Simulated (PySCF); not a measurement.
# Lu(OCH3)3: forces at shaken geometries

How stiff is Lu(OCH3)3? Its atoms are displaced at random by several amounts. The species was built from a template and needn't be a known compound.

Program: PySCF 2.14.0. Level of theory: B3LYP, Lu lcecp-1-SVP with ECP60, O def2-SVP, C def2-SVP, H def2-SVP; scalar-relativistic core potentials, no spin–orbit coupling. These are calculated values, not measurements.

3 further runs of the same task are left out: 2 for a known fault of the program, 1 that didn't finish.

## Step 1: The starting structure

16 atoms, charge 0, spin multiplicity 1.

Bond lengths: Lu1–O2 2.014 Å, Lu1–O7 2.014 Å, Lu1–O12 2.014 Å, O2–C3 1.387 Å, C3–H4 1.109 Å, C3–H5 1.109 Å, C3–H6 1.109 Å, O7–C8 1.387 Å, C8–H9 1.109 Å, C8–H10 1.109 Å, C8–H11 1.109 Å, O12–C13 1.387 Å, C13–H14 1.109 Å, C13–H15 1.109 Å, C13–H16 1.109 Å. Angles: O2–Lu1–O7 120.0°, O2–Lu1–O12 120.0°, O7–Lu1–O12 120.0°, Lu1–O2–C3 179.6°, O2–C3–H4 111.7°, O2–C3–H5 111.8°, O2–C3–H6 112.0°, H4–C3–H5 106.8°, H4–C3–H6 107.0°, H5–C3–H6 107.1°, Lu1–O7–C8 179.6°, O7–C8–H9 111.7°, O7–C8–H10 111.8°, O7–C8–H11 112.0°, H9–C8–H10 106.8°, H9–C8–H11 107.0°, H10–C8–H11 107.1°, Lu1–O12–C13 179.6° and more.

Geometry (Å):

```xyz
16
C3H9LuO3
Lu    0.0000    0.0000   -0.0099
O     2.0144    0.0044   -0.0015
C     3.4015   -0.0005    0.0096
H     3.8211    0.2990   -0.9718
H     3.8106    0.7038    0.7617
H     3.8114   -1.0035    0.2446
O    -1.0110    1.7423   -0.0015
C    -1.7003    2.9461    0.0096
H    -2.1694    3.1597   -0.9718
H    -2.5148    2.9482    0.7617
H    -1.0366    3.8025    0.2446
O    -1.0034   -1.7467   -0.0015
C    -1.7012   -2.9455    0.0096
H    -1.6516   -3.4586   -0.9718
H    -1.2958   -3.6519    0.7617
H    -2.7748   -2.7990    0.2446
```

Formal oxidation states: Lu +3. Each metal's 14 4f electrons lie in its core potential, so multiplicities, spins and levels count the valence alone. An earlier session relaxed this geometry at B3LYP, Lu lcecp-1-SVP with ECP60, O def2-SVP, C def2-SVP, H def2-SVP (singlet, point group C3).

Its energy there is -385.321598 Eh.

## Step 2: Atoms moved at random, σ = 0.1 Å

run.py (the lines that set the calculation) reads:

```python
mol = gto.M(atom='''
Lu     0.15654    -0.17804    -0.13076
O      2.06764     0.00075     0.05634
C      3.42632     0.00099    -0.13157
H      3.85671     0.29428    -0.94565
H      3.81843     0.78479     0.78540
H      3.82213    -0.99005     0.33501
O     -0.96574     1.83666     0.00122
C     -1.66536     3.00615    -0.01578
H     -2.23598     3.15458    -0.83325
H     -2.46169     2.94808     0.70637
H     -1.13260     3.84136     0.38481
O     -1.04795    -1.65780     0.02176
C     -1.78381    -2.92221     0.04860
H     -1.62935    -3.49938    -1.03156
H     -1.34182    -3.59613     0.65233
H     -2.88348    -3.02404     0.21442''',
    basis={'Lu': 'lcecp-1-SVP', 'O': 'def2-SVP', 'C': 'def2-SVP', 'H': 'def2-SVP'},
    ecp={'Lu': 'lcecp-1-SVP'},
    charge=0, spin=0)
mf = dft.RKS(mol, xc='B3LYP')
mf.grids.atom_grid = (50, 194)  # f atoms: unpruned, at least (60, 302)
mf = mf.density_fit()  # fitting sets: Lu AutoAux, O def2-universal-JKFIT, C def2-universal-JKFIT, H def2-universal-JKFIT
mf.conv_tol = 1e-08; mf.max_cycle = 55
mf.kernel(dm0)  # dm0: the density of the relaxed state
```

The run is started by

```console
$ OMP_NUM_THREADS=4 python run.py
```

The log of the run:

```text
init E= -385.156610806926
  HOMO = -0.252337919237639  LUMO = -0.116845098665337  gap/eV = 3.68695
cycle= 1 E= -385.196655701406  delta_E= -0.04  |g|= 0.188  |ddm|= 0.767
  HOMO = -0.164574818663385  LUMO = -0.0723959331090924  gap/eV = 2.50832
cycle= 2 E= -385.183866689402  delta_E= 0.0128  |g|= 0.327  |ddm|= 0.469
  HOMO = -0.203970981686868  LUMO = -0.0735661443456372  gap/eV = 3.54850
cycle= 3 E= -385.204990073162  delta_E= -0.0211  |g|= 0.0602  |ddm|= 0.28
  HOMO = -0.198338114166821  LUMO = -0.0767662386437102  gap/eV = 3.30814
cycle= 4 E= -385.205740297258  delta_E= -0.00075  |g|= 0.0158  |ddm|= 0.0588
  HOMO = -0.19990674069937  LUMO = -0.0770822872213728  gap/eV = 3.34222
cycle= 5 E= -385.205796059351  delta_E= -5.58e-05  |g|= 0.00485  |ddm|= 0.016
  HOMO = -0.199820756008506  LUMO = -0.0770274530600261  gap/eV = 3.34138
cycle= 6 E= -385.205799794621  delta_E= -3.74e-06  |g|= 0.0024  |ddm|= 0.00486
  HOMO = -0.199848335580902  LUMO = -0.0770076800821258  gap/eV = 3.34266
cycle= 7 E= -385.205800934606  delta_E= -1.14e-06  |g|= 0.000326  |ddm|= 0.00179
  HOMO = -0.199867105902838  LUMO = -0.0770393620262055  gap/eV = 3.34231
cycle= 8 E= -385.205800955902  delta_E= -2.13e-08  |g|= 0.000162  |ddm|= 0.000458
  HOMO = -0.199871041281941  LUMO = -0.0770355646102026  gap/eV = 3.34252
cycle= 9 E= -385.205800960889  delta_E= -4.99e-09  |g|= 5.73e-05  |ddm|= 0.000154
  HOMO = -0.199865727252132  LUMO = -0.0770306890481756  gap/eV = 3.34251
Extra cycle  E= -385.205800959193  delta_E= 1.7e-09  |g|= 0.000111  |ddm|= 0.000124
converged SCF energy = -385.205800959193
```

Run time: 7.9 s. Hardware: 4 threads of Arm Neoverse V2, shared host.

Read off: E = -385.205801 Eh (+3.151 eV from the relaxed state), HOMO -5.44 eV, LUMO -2.10 eV, Mulliken charge on Lu1 +1.07 e, largest force component 11.464 eV/Å. 

| atom | Fx | Fy | Fz (eV/Å) |
| --- | --- | --- | --- |
| Lu1 | -2.710 | 5.226 | 0.156 |
| O2 | 1.170 | -0.245 | -1.549 |
| C3 | -0.920 | -1.358 | 11.464 |
| H4 | 2.308 | 1.760 | -6.046 |
| H5 | -0.255 | -1.580 | -2.466 |
| H6 | 0.006 | 1.154 | -1.389 |
| O7 | 2.277 | -3.313 | -0.717 |
| C8 | 0.878 | -1.748 | 3.631 |
| H9 | -1.515 | 1.112 | -4.071 |
| H10 | -1.142 | -0.160 | 1.255 |
| H11 | 1.040 | 1.410 | -0.364 |
| O12 | -3.048 | -4.104 | 0.348 |
| C13 | 0.073 | 1.409 | -5.425 |
| H14 | -0.439 | 1.511 | 2.115 |
| H15 | 1.918 | -2.368 | 2.944 |
| H16 | 0.359 | 1.292 | 0.114 |

## Step 3: Atoms moved at random, σ = 0.03 Å

run.py (the lines that set the calculation) reads:

```python
mol = gto.M(atom='''
Lu     0.01808    -0.00349    -0.05040
O      2.03296     0.00540     0.02311
C      3.41304    -0.03830     0.02654
H      3.82805     0.34257    -0.97633
H      3.80906     0.69209     0.73165
H      3.84111    -0.95546     0.25369
O     -0.99045     1.72885    -0.02407
C     -1.72333     2.92064     0.02215
H     -2.13175     3.18128    -0.95187
H     -2.52972     2.90734     0.78664
H     -1.05345     3.80357     0.24149
O     -1.01351    -1.76118    -0.03367
C     -1.69657    -2.95655     0.04042
H     -1.63132    -3.41620    -0.95150
H     -1.33803    -3.62697     0.73444
H     -2.83417    -2.82359     0.24541''',
    basis={'Lu': 'lcecp-1-SVP', 'O': 'def2-SVP', 'C': 'def2-SVP', 'H': 'def2-SVP'},
    ecp={'Lu': 'lcecp-1-SVP'},
    charge=0, spin=0)
mf = dft.RKS(mol, xc='B3LYP')
mf.grids.atom_grid = (50, 194)  # f atoms: unpruned, at least (60, 302)
mf = mf.density_fit()  # fitting sets: Lu AutoAux, O def2-universal-JKFIT, C def2-universal-JKFIT, H def2-universal-JKFIT
mf.conv_tol = 1e-08; mf.max_cycle = 55
mf.kernel(dm0)  # dm0: the density of the relaxed state
```

The run is started by

```console
$ OMP_NUM_THREADS=4 python run.py
```

The log of the run:

```text
init E= -385.326120995852
  HOMO = -0.245154700445788  LUMO = -0.0667516122981695  gap/eV = 4.85460
cycle= 1 E= -385.306430442519  delta_E= 0.0197  |g|= 0.0465  |ddm|= 0.211
  HOMO = -0.245163161972805  LUMO = -0.0677197511938203  gap/eV = 4.82848
cycle= 2 E= -385.306728036486  delta_E= -0.000298  |g|= 0.0372  |ddm|= 0.0861
  HOMO = -0.246819959565222  LUMO = -0.0681306003353477  gap/eV = 4.86239
cycle= 3 E= -385.307008015895  delta_E= -0.00028  |g|= 0.0168  |ddm|= 0.0415
  HOMO = -0.2462659399078  LUMO = -0.0681250331326524  gap/eV = 4.84746
cycle= 4 E= -385.307063778926  delta_E= -5.58e-05  |g|= 0.00404  |ddm|= 0.0141
  HOMO = -0.246425177796602  LUMO = -0.068103828764464  gap/eV = 4.85237
cycle= 5 E= -385.307066965647  delta_E= -3.19e-06  |g|= 0.000703  |ddm|= 0.00323
  HOMO = -0.246424511843651  LUMO = -0.06811654662393  gap/eV = 4.85201
cycle= 6 E= -385.307067082774  delta_E= -1.17e-07  |g|= 0.000148  |ddm|= 0.000711
  HOMO = -0.246408312133945  LUMO = -0.0681113009201155  gap/eV = 4.85171
cycle= 7 E= -385.307067085218  delta_E= -2.44e-09  |g|= 0.000109  |ddm|= 0.000189
  HOMO = -0.246414930239222  LUMO = -0.0681106803831142  gap/eV = 4.85191
cycle= 8 E= -385.307067087526  delta_E= -2.31e-09  |g|= 1.43e-05  |ddm|= 8.29e-05
  HOMO = -0.246413493513943  LUMO = -0.0681119580686413  gap/eV = 4.85183
Extra cycle  E= -385.307067087477  delta_E= 4.85e-11  |g|= 2.23e-05  |ddm|= 3.15e-05
converged SCF energy = -385.307067087477
```

Wall time 7.6 s (4 threads of Arm Neoverse V2, shared host).

Result: E = -385.307067 Eh (+0.395 eV from the relaxed state), HOMO -6.71 eV, LUMO -1.85 eV, Mulliken charge on Lu1 +1.09 e, largest force component 3.316 eV/Å. 

| atom | Fx | Fy | Fz (eV/Å) |
| --- | --- | --- | --- |
| Lu1 | -0.145 | -0.510 | 0.031 |
| O2 | -0.335 | -0.415 | -0.009 |
| C3 | -0.547 | 3.316 | -1.881 |
| H4 | -0.298 | -0.686 | 0.828 |
| H5 | 0.300 | 0.318 | 0.595 |
| H6 | 0.837 | -2.528 | 0.444 |
| O7 | -0.443 | 0.464 | 0.071 |
| C8 | 1.193 | 0.360 | 0.452 |
| H9 | -0.574 | -0.122 | -0.537 |
| H10 | 0.082 | -0.066 | -0.197 |
| H11 | -0.319 | -0.508 | 0.203 |
| O12 | 0.442 | 0.775 | 0.551 |
| C13 | -2.603 | 2.094 | -2.324 |
| H14 | -0.181 | -0.608 | -0.260 |
| H15 | 1.235 | -1.824 | 2.173 |
| H16 | 1.356 | -0.059 | -0.143 |

## Step 4: Atoms moved at random, σ = 0.03 Å

run.py (the lines that set the calculation) reads:

```python
mol = gto.M(atom='''
Lu    -0.02894     0.00009    -0.00695
O      2.02231    -0.00164    -0.01976
C      3.42787    -0.02858    -0.02399
H      3.85343     0.29980    -0.96109
H      3.84611     0.70379     0.73586
H      3.80815    -1.00654     0.23827
O     -1.00097     1.77070    -0.01271
C     -1.76609     2.95361    -0.01191
H     -2.14305     3.16013    -0.98368
H     -2.54825     2.92113     0.70709
H     -1.05298     3.80386     0.31479
O     -1.01565    -1.71255    -0.01012
C     -1.67920    -2.91782     0.07905
H     -1.67765    -3.48071    -0.96721
H     -1.30156    -3.61817     0.78037
H     -2.74351    -2.84709     0.25971''',
    basis={'Lu': 'lcecp-1-SVP', 'O': 'def2-SVP', 'C': 'def2-SVP', 'H': 'def2-SVP'},
    ecp={'Lu': 'lcecp-1-SVP'},
    charge=0, spin=0)
mf = dft.RKS(mol, xc='B3LYP')
mf.grids.atom_grid = (50, 194)  # f atoms: unpruned, at least (60, 302)
mf = mf.density_fit()  # fitting sets: Lu AutoAux, O def2-universal-JKFIT, C def2-universal-JKFIT, H def2-universal-JKFIT
mf.conv_tol = 1e-08; mf.max_cycle = 55
mf.kernel(dm0)  # dm0: the density of the relaxed state
```

The run is started by

```console
$ OMP_NUM_THREADS=4 python run.py
```

The log of the run:

```text
init E= -385.30303236427
  HOMO = -0.249212661246879  LUMO = -0.0687634546696074  gap/eV = 4.91027
cycle= 1 E= -385.30548403857  delta_E= -0.00245  |g|= 0.0738  |ddm|= 0.239
  HOMO = -0.234643850018221  LUMO = -0.0669885521000637  gap/eV = 4.56213
cycle= 2 E= -385.303571443079  delta_E= 0.00191  |g|= 0.129  |ddm|= 0.159
  HOMO = -0.244269327819631  LUMO = -0.0668751069372746  gap/eV = 4.82714
cycle= 3 E= -385.306799793975  delta_E= -0.00323  |g|= 0.0163  |ddm|= 0.0978
  HOMO = -0.243766893497982  LUMO = -0.0671530398620952  gap/eV = 4.80591
cycle= 4 E= -385.306858134864  delta_E= -5.83e-05  |g|= 0.0017  |ddm|= 0.0143
  HOMO = -0.243939930211325  LUMO = -0.0672020969958496  gap/eV = 4.80928
cycle= 5 E= -385.306858480088  delta_E= -3.45e-07  |g|= 0.00115  |ddm|= 0.00195
  HOMO = -0.24387533766041  LUMO = -0.0671979407861762  gap/eV = 4.80764
cycle= 6 E= -385.30685870984  delta_E= -2.3e-07  |g|= 0.000387  |ddm|= 0.000977
  HOMO = -0.243895288426908  LUMO = -0.0671898314263224  gap/eV = 4.80840
cycle= 7 E= -385.306858737292  delta_E= -2.75e-08  |g|= 9.91e-05  |ddm|= 0.000338
  HOMO = -0.243892391567102  LUMO = -0.0671903283093016  gap/eV = 4.80831
cycle= 8 E= -385.306858739677  delta_E= -2.38e-09  |g|= 1.77e-05  |ddm|= 9.81e-05
  HOMO = -0.24389247202209  LUMO = -0.0671907739108555  gap/eV = 4.80830
Extra cycle  E= -385.306858739606  delta_E= 7.12e-11  |g|= 2.57e-05  |ddm|= 3.79e-05
converged SCF energy = -385.306858739606
```

It took 7.7 s on 4 threads of Arm Neoverse V2, shared host.

Read off: E = -385.306859 Eh (+0.401 eV from the relaxed state), HOMO -6.64 eV, LUMO -1.83 eV, Mulliken charge on Lu1 +1.08 e, largest force component 3.605 eV/Å. 

| atom | Fx | Fy | Fz (eV/Å) |
| --- | --- | --- | --- |
| Lu1 | 1.125 | 0.956 | -0.070 |
| O2 | -0.011 | -0.067 | -0.128 |
| C3 | -0.967 | 1.303 | 1.392 |
| H4 | 0.220 | 0.034 | -0.942 |
| H5 | -0.279 | -0.533 | -0.362 |
| H6 | 0.354 | -0.772 | 0.060 |
| O7 | -0.496 | -0.076 | -0.043 |
| C8 | 3.516 | 0.193 | 0.999 |
| H9 | -0.647 | 0.426 | -1.307 |
| H10 | -1.264 | -0.100 | 0.899 |
| H11 | -1.096 | -0.624 | -0.536 |
| O12 | -0.438 | -0.745 | 0.421 |
| C13 | -0.361 | -0.477 | -3.605 |
| H14 | 0.262 | 0.787 | 1.602 |
| H15 | 0.944 | -0.823 | 1.198 |
| H16 | -0.863 | 0.517 | 0.423 |

## Step 5: Results

| σ (Å) | energy rise (eV) | harmonic estimate −½ F·u (eV) | largest force component (eV/Å) |
| --- | --- | --- | --- |
| 0.1 | 3.151 | 2.989 | 11.46 |
| 0.03 | 0.395 | 0.408 | 3.32 |
| 0.03 | 0.401 | 0.397 | 3.61 |

Every displacement raises the energy. For a harmonic well the rise equals −½ F·u; the two differ by at most 5 % here (a move with σ = 0.1 Å), from anharmonicity, the grid and the small forces left at the relaxed point. These are double-zeta-type bases without diffuse functions. Spin–orbit coupling is left out.
